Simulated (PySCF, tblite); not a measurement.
# C5H4BrF3Si: geometry, infrared bands and NMR shifts

Wanted: the infrared bands and NMR shifts of C5H4BrF3Si (`C#C[Si@](C)(Br)C(F)=C(F)F`), by calculation.

The runs use tblite 0.8.0 and PySCF 2.14.0, with density-fitted response routines of our own; the level of theory stands in each step. All values are computed, except where a source is named. Atoms are numbered from 0 throughout.

### Step 1. Starting geometry

14 atoms, charge 0, multiplicity 1; geometry from: force field or distance geometry start.

Bonds of the start (Å): C0–C1 1.19, C1–Si2 1.89, Si2–C3 1.87, Si2–Br4 2.23, Si2–C5 1.82, C5–F6 1.35, C5–C7 1.35, C7–F8 1.34, C7–F9 1.35, C0–H10 1.06, C3–H11 1.09, C3–H12 1.11, C3–H13 1.09.

### Step 2. Relaxing the molecule with GFN2-xTB

What the job is given:

```
{"job": {"kind": "relax", "xc": "GFN2-xTB", "basis": "xTB"}, "charge": 0, "multiplicity": 1}
C      0.451500     2.755300    -0.976900
C      0.105300     1.731700    -0.467200
Si    -0.398200     0.108800     0.364600
C     -2.064600    -0.436000    -0.293000
Br    -0.656800     0.519100     2.545700
C      0.848700    -1.202000     0.161300
F      0.431400    -2.394700    -0.316200
C      2.156600    -1.058800     0.455400
F      2.648900     0.095400     0.929500
F      2.981800    -2.107800     0.264600
H      0.737800     3.673900    -1.432400
H     -2.829600     0.323800    -0.129600
H     -2.404500    -1.352800     0.231600
H     -2.008900    -0.656500    -1.359600
```

Started as:

```sh
> OMP_NUM_THREADS=1 python probes_run.py task.json out
```

This one command runs all jobs of the session in turn.

What it wrote:

```text
step      E/eV     max force
  0    -888.97429    2.553
  1    -889.05677    3.668
  2    -889.13544    1.914
  3    -889.17846    1.393
  4    -889.20593    0.444
  5    -889.22086    0.216
  6    -889.22572    0.201
  7    -889.23037    0.180
  8    -889.23384    0.142
  9    -889.23585    0.114
 10    -889.23711    0.077
 11    -889.23805    0.088
 12    -889.23865    0.062
 13    -889.23901    0.055
 14    -889.23925    0.036
 15    -889.23948    0.050
 16    -889.23977    0.057
 17    -889.24017    0.068
 18    -889.24057    0.060
 19    -889.24086    0.038
 20    -889.24106    0.041
 21    -889.24128    0.058
 22    -889.24156    0.071
 23    -889.24184    0.052
 24    -889.24206    0.035
 25    -889.24222    0.036
 26    -889.24241    0.067
 27    -889.24268    0.083
 28    -889.24298    0.068
 29    -889.24321    0.036
 30    -889.24334    0.033
 31    -889.24344    0.030
 32    -889.24355    0.030
 33    -889.24365    0.026
 34    -889.24375    0.029
 35    -889.24389    0.046
 36    -889.24413    0.065
 37    -889.24446    0.072
 38    -889.24481    0.054
 39    -889.24504    0.031
 40    -889.24519    0.028
 41    -889.24532    0.040
 42    -889.24549    0.047
 43    -889.24564    0.038
 44    -889.24573    0.018
 45    -889.24578    0.016
 46    -889.24582    0.019
 47    -889.24587    0.024
 48    -889.24591    0.020
 49    -889.24594    0.012
 50    -889.24595    0.011
 51    -889.24597    0.015
 52    -889.24599    0.018
 53    -889.24601    0.013
 54    -889.24601    0.005
```

Step by step: (not every step is listed)

```
step  energy from step 0 (eV)  largest force (eV/Å)
   0                   0.0000                2.5527
   1                  -0.0825                3.6682
   2                  -0.1612                1.9144
   3                  -0.2042                1.3932
   4                  -0.2316                0.4438
   5                  -0.2466                0.2162
   6                  -0.2514                0.2014
   7                  -0.2561                0.1799
   8                  -0.2595                0.1420
  12                  -0.2644                0.0620
  16                  -0.2655                0.0565
  20                  -0.2668                0.0407
  24                  -0.2678                0.0346
  28                  -0.2687                0.0677
  32                  -0.2693                0.0299
  36                  -0.2698                0.0655
  40                  -0.2709                0.0281
  44                  -0.2714                0.0181
  48                  -0.2716                0.0203
  49                  -0.2717                0.0124
  50                  -0.2717                0.0111
  51                  -0.2717                0.0152
  52                  -0.2717                0.0180
  53                  -0.2717                0.0131
  54                  -0.2717                0.0055
```

Distances of close pairs at the start and the end, largest changes first:

```
  bond  before (Å)  after (Å)  change (Å)
Si2–C5       1.821      1.901      +0.081
C1–Si2       1.892      1.844      -0.048
 C7–F9       1.348      1.323      -0.025
 C5–C7       1.348      1.323      -0.025
C3–H12       1.110      1.088      -0.022
Si2–C3       1.872      1.887      +0.014
 C7–F8       1.341      1.327      -0.014
C0–H10       1.065      1.052      -0.012
```

The final coordinates are the input of the step that follows.

### Step 3. Vibrational analysis with GFN2-xTB

What the job is given:

```
{"job": {"kind": "ir", "xc": "GFN2-xTB", "basis": "xTB"}, "charge": 0, "multiplicity": 1}
C      0.553616     2.710959    -0.942876
C      0.154452     1.689202    -0.450869
Si    -0.480146     0.163974     0.368592
C     -2.131185    -0.479613    -0.279187
Br    -0.644381     0.587934     2.557143
C      0.832588    -1.192068     0.137414
F      0.418344    -2.371417    -0.370083
C      2.118014    -1.038862     0.412209
F      2.599667     0.095412     0.905640
F      3.087407    -1.925293     0.253566
H      0.910332     3.598321    -1.381577
H     -2.916868     0.256059    -0.132761
H     -2.425658    -1.388914     0.240715
H     -2.076860    -0.706167    -1.340092
```

What it wrote:

```text
mode    cm-1     km/mol
  1      22.8      0.49
  2      61.3      1.94
  3      64.5      1.50
  4      80.7      2.31
  5      98.1      0.15
  6     117.8      1.34
  7     135.4      1.39
  8     155.3      5.89
  9     167.5     12.07
 10     252.2      7.79
 11     267.5     27.64
 12     270.8     20.46
 13     334.7     30.17
 14     363.6     12.70
 15     442.1     83.51
 16     457.9      7.49
 17     497.0     27.00
 18     623.4     15.32
 19     673.7     41.89
 20     684.3     37.42
 21     687.0     43.87
 22     795.9    103.32
 23     832.2    149.14
 24     836.0    120.65
 25    1011.4     70.33
 26    1164.7    161.35
 27    1192.9    230.97
 28    1374.2     25.10
 29    1454.5      2.28
 30    1461.1      1.10
 31    1733.9    286.55
 32    2207.1     60.84
 33    3022.8     13.61
 34    3042.7     13.19
 35    3044.4      9.30
 36    3360.6      2.62
```

The strongest bands and the atoms that carry them (share of the mass-weighted mode):

```
cm⁻¹  km/mol                                  atoms
 442    83.5             Si2 53 %, F8 11 %, F9 11 %
 796   103.3            Si2 38 %, C3 36 %, H13 12 %
 832   149.1  H13 37 %, H12 22 %, C3 17 %, H11 13 %
 836   120.7  H11 34 %, H12 27 %, C3 16 %, Si2 11 %
1011    70.3     C5 40 %, F9 28 %, C7 16 %, F8 12 %
1165   161.3                       C5 65 %, F6 25 %
1193   231.0                       C7 71 %, F8 15 %
1734   286.6                       C7 56 %, C5 41 %
```

### Step 4. Shielding tensors: PBE0/pcSseg-1

Settings changed since step 3:

```diff
@@ -1,2 +1,2 @@
-{"job": {"kind": "ir", "xc": "GFN2-xTB", "basis": "xTB"}, "charge": 0, "multiplicity": 1}
+{"job": {"kind": "nmr", "xc": "PBE0", "basis": "pcSseg-1"}, "charge": 0, "multiplicity": 1}
 C      0.553616     2.710959    -0.942876
```

Level: GIAO PBE0/pcSseg-1 NMR shielding, non-relativistic, gas phase.

What it wrote:

```text
coarse grid: 65432 points
cycle   1  E = -3354.6759100979  dE =  2.058e-01  |g| = 1.067e+00  |ddm| = 3.842e+00
cycle   2  E = -3354.5557106569  dE =  1.202e-01  |g| = 1.246e+00  |ddm| = 1.473e+00
cycle   3  E = -3354.8066363240  dE = -2.509e-01  |g| = 2.607e-01  |ddm| = 9.939e-01
cycle   4  E = -3354.8167451204  dE = -1.011e-02  |g| = 6.821e-02  |ddm| = 2.149e-01
cycle   5  E = -3354.8175451641  dE = -8.000e-04  |g| = 2.160e-02  |ddm| = 7.328e-02
cycle   6  E = -3354.8176221087  dE = -7.694e-05  |g| = 7.089e-03  |ddm| = 2.020e-02
cycle   7  E = -3354.8176326572  dE = -1.055e-05  |g| = 2.093e-03  |ddm| = 6.922e-03
cycle   8  E = -3354.8176333541  dE = -6.969e-07  |g| = 1.156e-03  |ddm| = 1.946e-03
final grid: 137344 points
cycle   9  E = -3354.8177027922  dE =  1.303e-06  |g| = 2.587e-03  |ddm| = 2.856e-03
cycle  10  E = -3354.8176954903  dE =  7.302e-06  |g| = 5.954e-03  |ddm| = 5.561e-03
cycle  11  E = -3354.8177044511  dE = -8.961e-06  |g| = 2.246e-04  |ddm| = 3.905e-03
cycle  12  E = -3354.8177044606  dE = -9.584e-09  |g| = 2.587e-05  |ddm| = 1.786e-04
cycle  13  E = -3354.8177044608  dE = -1.273e-10  |g| = 5.496e-06  |ddm| = 2.855e-05
converged SCF energy = -3354.8177044608

GIAO shielding tensors (ppm)
atom      isotropic    diamagn.    paramagn.     s11        s22        s33       span
  0 C       79.962     260.567    -180.605     -1.835      5.560    236.162    237.996
  1 C       99.804     260.454    -160.650     -0.445      7.678    292.179    292.624
  2 Si     358.700     878.439    -519.739    310.911    359.766    405.423     94.512
  3 C      183.181     253.860     -70.679    172.775    181.631    195.137     22.362
  4 Br    2538.150    3124.841    -586.691   2318.822   2460.815   2834.812    515.991
  5 C       48.660     257.829    -209.169     14.069     45.812     86.098     72.029
  6 F      387.261     470.536     -83.275    299.507    400.049    462.225    162.718
  7 C       13.260     249.578    -236.318    -61.600     45.987     55.394    116.994
  8 F      278.454     474.347    -195.893    251.162    275.975    308.225     57.063
  9 F      251.733     468.766    -217.033    199.276    275.935    279.989     80.713
 10 H       29.380      33.057      -3.677     24.281     24.519     39.341     15.060
 11 H       30.851      28.178       2.674     26.480     28.618     37.456     10.976
 12 H       30.755      28.936       1.818     26.817     28.350     37.097     10.280
 13 H       31.008      30.033       0.976     26.445     27.783     38.797     12.352
```

Run time: 1.8 min. Hardware: 1 thread of Arm Neoverse N1, shared host; peak memory 1.1 GiB.

Shifts follow as δ = σ(reference) − σ, with reference shieldings (ppm) from runs at the same level and on the same kind of geometry: 1H TMS 31.72, 13C TMS 186.9, 29Si TMS 349.2, 19F CFCl3 170.9, 79Br HBr 2622. The references are single molecules in the gas phase, so shifts against H2O, NH3, PH3, H3PO4 or CFCl3 are not on the usual liquid scales and can be off by tens of ppm. Atoms listed in one row are averaged.

```
        atoms                               environment  σ (ppm)  δ (ppm)  δ scaled to CDCl3
           C7           fully substituted alkene carbon     13.3    173.7              167.6
           C5           fully substituted alkene carbon     48.7    138.3              133.0
           C0                    terminal alkyne carbon     80.0    107.0              102.5
           C1                             alkyne carbon     99.8     87.1               83.1
           C3                methyl carbon bonded to Si    183.2      3.7                1.7
          H10      hydrogen on a terminal alkyne carbon    29.38     2.34               2.31
H11, H12, H13  hydrogen on a methyl carbon bonded to Si    30.87     0.85               0.90
          Si2                 silicon bonded to 3 C, Br    358.7     -9.5                  –
          Br4                      bromine bonded to Si     2538       84                  –
           F9                          vinylic fluorine    251.7    -80.8                  –
           F8                          vinylic fluorine    278.5   -107.5                  –
           F6                          vinylic fluorine    387.3   -216.3                  –
```

The scaled column applies a straight-line fit of computed shieldings to shifts measured in CDCl3, with any fitted terms for Cl, Br or S neighbours, and one for carbons that bear F (root-mean-square error 0.16 ppm for H, 1.9 ppm for C).

The run also stored atomic charges by several schemes (e):

```
atoms  Mulliken    IAO  Hirshfeld  ESP fit
   C0     -0.18  -0.16      -0.06    -0.36
   C1     -0.19  -0.34      -0.17    -0.07
  Si2      1.09   1.02       0.38     0.40
   C3     -0.62  -0.72      -0.20    -0.58
  Br4     -0.36  -0.25      -0.11    -0.14
   C5     -0.17  -0.11      -0.07    -0.11
   F6     -0.28  -0.26      -0.08    -0.11
   C7      0.61   0.54       0.16     0.35
   F8     -0.23  -0.23      -0.05    -0.14
   F9     -0.23  -0.23      -0.06    -0.11
```

Mayer bond orders: C0–C1 2.54, C1–Si2 0.92, Si2–C3 1.01, Si2–Br4 0.94, Si2–C5 0.82, C5–F6 0.90, C5–C7 1.72, C7–F8 1.01, C7–F9 1.04.

Orbitals, density, ELF and potential are computed afterwards from the orbital file.

Frontier orbitals at PBE0/pcSseg-1, with the share of their density that lies nearest to each atom:

```
orbital  energy (eV)                                         lies on
   HOMO        -7.64                       C5 34 %; C7 26 %; F6 12 %
   LUMO        -1.09  Si2 21 %; C0, C1, C7 about 14 % each; Br4 13 %
```

ELF in a plane through or near 7 of the atoms.

Ten even steps from '0' (0.00) to '9' (0.99):
```
0000000000000000000000000000
0000000000000000000000000000
0000000000000011000000000000
0000000000001799600000000000
0000000000124899710000000000
0000000001356426531000000000
0000000001468888752000000000
0000000000265627620000000000
0000013200159986200343100000
0000399974630032002566300000
0000399951881189564441000000
0000013665662482584277762000
0000004999810024454378862000
0000003999600355300056520000
0000000001000123200000000000
0000000000000000000000000000
0000000000000000000000000000
0000000000000000000000000000
0000000000000000000000000000
0000000000000000000000000000
```
The map spans 11.7 Å across and 13.0 Å up, centred on the molecule. Atoms in the plane (x, y in Å): C0 (0.2, 2.9), C1 (-0.1, 1.8), C3 (-2.1, -0.7), C5 (1.0, -1.1), C7 (2.2, -0.8), H11 (-2.9, -0.1), H12 (-2.2, -1.7).

log10 of the density (e/Å³) in the same plane.

Ten even steps from ' ' (-4.0) to '@' (1.7):
```
                                                        
                                                        
                      ....::::::::..                    
                  ..::::--==++++==--..                  
                ..::--==++******++==--..                
                ..--==++**####**++==--::..              
              ..::--==++**######**==--::..              
          ....::::--==**##@@%%**++==------::..          
        ..::--========++**####**++====++++==--::        
      ..--==++****************++++++++******==--..      
      ::--++**########**************####**++++==::      
      ..--==++**####****++****%%@@####%%######++==::    
      ..::--==**####**++==++**####******##%%##++==::    
        ..::--==++++==--==++******++====++**++==--..    
            ..::::::::..::--======--::::------::        
                          ..::::::..                    
                                                        
                                                        
                                                        
                                                        
```
The map spans 11.7 Å across and 13.0 Å up, centred on the molecule. Atoms in the plane (x, y in Å): C0 (0.2, 2.9), C1 (-0.1, 1.8), C3 (-2.1, -0.7), C5 (1.0, -1.1), C7 (2.2, -0.8), H11 (-2.9, -0.1), H12 (-2.2, -1.7).

On the surface of density 0.002 e/bohr³ the electrostatic potential runs from -0.61 V near C1 to 1.66 V near H10.

### Step 5. Summary of results

```
                                                              quantity                               value
                             strongest single infrared mode (GFN2-xTB)               1734 cm⁻¹, 287 km/mol
                                          zero-point energy (GFN2-xTB)                       47.2 kcal/mol
                                13C shifts against TMS (PBE0/pcSseg-1)  173.7, 138.3, 107.0, 87.1, 3.7 ppm
1H shifts against TMS (PBE0/pcSseg-1, means over atoms taken as alike)                      2.34, 0.85 ppm
                               29Si shifts against TMS (PBE0/pcSseg-1)                            -9.5 ppm
                               79Br shifts against HBr (PBE0/pcSseg-1)                              84 ppm
                              19F shifts against CFCl3 (PBE0/pcSseg-1)           -80.8, -107.5, -216.3 ppm
                                 surface potential, least and greatest                  -0.61 V and 1.66 V
```

**Reading.** The optimisation took 54 steps and gained 0.272 eV; among the close pairs (by a distance rule), Si2–C5 changed most, from 1.821 to 1.901 Å. No mode is imaginary among the 36: a minimum at this level. The strongest single mode, at 1734 cm⁻¹, moves mainly C7 and C5. GFN2-xTB is a fitted tight-binding method: band positions and strengths are rough. Its intensities can rank the bands wrongly. At PBE0/pcSseg-1: The widest tensor belongs to Br4: span 516 ppm, with a paramagnetic part of -587 ppm. By nearest atom (PBE0/pcSseg-1), the HOMO sits on C5 34 %; C7 26 % and the LUMO on Si2 21 %; C0, C1, C7 about 14 % each. Spin-orbit coupling is left out, which matters for shieldings and couplings at and beside the heavy atoms.
